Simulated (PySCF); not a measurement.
# C2BiN2 (Bi(CN)2+): the cost of one run

Program: PySCF 2.14.0. Level of theory: TPSS, Bi def2-SVP with ECP60, C def2-SVP, N def2-SVP; scalar-relativistic core potentials, no spin–orbit coupling. These are calculated values, not measurements.

4 further runs of the same task are left out: 2 for a known fault of the program, 1 that didn't finish, 1 set aside as unsound or not needed.

## (1) Starting geometry

5 atoms, charge 1, spin multiplicity 1.

Bond lengths: Bi1–C2 2.299 Å, Bi1–C4 2.299 Å, C2–N3 1.170 Å, C4–N5 1.170 Å. Angles: C2–Bi1–C4 180.0°, Bi1–C2–N3 180.0°, Bi1–C4–N5 180.0°.

Coordinates:

```
Bi    0.0000    0.0000    0.0000
C     0.0000    0.0000    2.2990
N     0.0000    0.0000    3.4690
C     0.0000    0.0000   -2.2990
N     0.0000    0.0000   -3.4690
```

Formal oxidation states: Bi +3.

## (2) SCF at the start, singlet

Contents of run.py (the lines that set the calculation):

```python
mol = gto.M(atom='''
Bi     0.00000     0.00000     0.00000
C      0.00000     0.00000     2.29900
N      0.00000     0.00000     3.46900
C      0.00000     0.00000    -2.29900
N      0.00000     0.00000    -3.46900''',
    basis={'Bi': 'def2-SVP', 'C': 'def2-SVP', 'N': 'def2-SVP'},
    ecp={'Bi': 'def2-SVP'},
    charge=1, spin=0)
mf = dft.RKS(mol, xc='TPSS')
mf.grids.atom_grid = (50, 194)
mf = mf.density_fit()  # fitting sets: Bi def2-universal-JKFIT, C def2-universal-JKFIT, N def2-universal-JKFIT
mf.conv_tol = 1e-08; mf.max_cycle = 55
mf.kernel(dm0)  # dm0: free metal ions and neutral atoms
```

The run is started by

```sh
$ OMP_NUM_THREADS=2 python run.py
```

Q: Estimate wall time and peak memory on 2 threads of AMD EPYC 9R45 (Zen 5), shared host.

About 1.8 s, with a peak of 0.38 GiB.
